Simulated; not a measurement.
# EuAl2Ga2: the cost of one run

Computed with an electronic-structure code (DFT PBE+U (U_eff = 6 eV on Eu 4f), scalar-relativistic, plane waves, PAW, unless a step's input says otherwise).

### Step 1. The starting structure

The structure is tetragonal, space group I4/mmm (No. 139). The conventional cell has a = 4.345 Å, b = 4.345 Å, c = 11.117 Å, α = 90.00°, β = 90.00°, γ = 90.00°. Eu (site symmetry 4/mmm) is surrounded by 8 Ga at 3.33 Å and 8 Al at 3.53 Å. Around Al (site symmetry -4m2) lie 4 Ga at 2.64 Å. Ga (site symmetry 4mm) is surrounded by 1 Ga at 2.56 Å and 4 Al at 2.64 Å.

As a file:

```
Eu Al Ga
1.0
    -2.17233    2.17233    5.55867
     2.17233   -2.17233    5.55867
     2.17233    2.17233   -5.55867
Eu Al Ga
1 2 2
Cartesian
  0.0000 0.0000 0.0000
  0.0000 2.1723 2.7793
  2.1723 0.0000 2.7793
  0.0000 0.0000 6.8368
  0.0000 0.0000 4.2806
```

An earlier run at PBE+U (U_eff = 6 eV on Eu 4f) left this cell at 20.985 Å³/atom and -0.01 GPa (6×6×6 mesh).

### Step 2. Coarse mesh, to find the state of the open shells

Contents of input.yaml:

```yaml
crystal:
  lattice:
    - [4.3446636074, 0.0, 0.0]
    - [0.0, 4.3446636074, 0.0]
    - [0.0, 0.0, 11.117332257]
  atoms:
    - { symbol: Eu, position: [0.0, 0.0, 0.0], spin: 7.0 }
    - { symbol: Al, position: [0.0, 0.5, 0.25] }
    - { symbol: Al, position: [0.5, 0.0, 0.25] }
    - { symbol: Ga, position: [0.0, 0.0, 0.614963219] }
    - { symbol: Ga, position: [0.0, 0.0, 0.385036781] }
    - { symbol: Eu, position: [0.5, 0.5, 0.5], spin: 7.0 }
    - { symbol: Al, position: [0.5, 1.0, 0.75] }
    - { symbol: Al, position: [1.0, 0.5, 0.75] }
    - { symbol: Ga, position: [0.5, 0.5, 1.114963219] }
    - { symbol: Ga, position: [0.5, 0.5, 0.885036781] }
basis:
  ecutwfc: 300
  ecutrho_ratio: 4
kpoints:
  mp_grid: { grid: [3, 3, 2] }
hamiltonian:
  xc: pbe
  hubbard: { sites: [{ species: Eu, l: f, u_eff: 6.0 }] }
scf:
  occupations: { method: gaussian, width: 0.05 }
output:
  forces: true
  stress: true
  eigenvalues: true
  populations: true
  hubbard: { sites: [{ species: Eu, l: f }] }
magnetization:
  spin_polarized: true
```

The run is started by

```bash
$ dft run input.yaml --threads 4 --pin off --max-ram 10240MiB --backend cpu --events-out ev --progress --plain --runs-dir out
```

Q: Estimate wall time and peak memory on 4 threads of Arm Neoverse V1, shared host.

About 11 s, with a peak of 0.59 GiB.
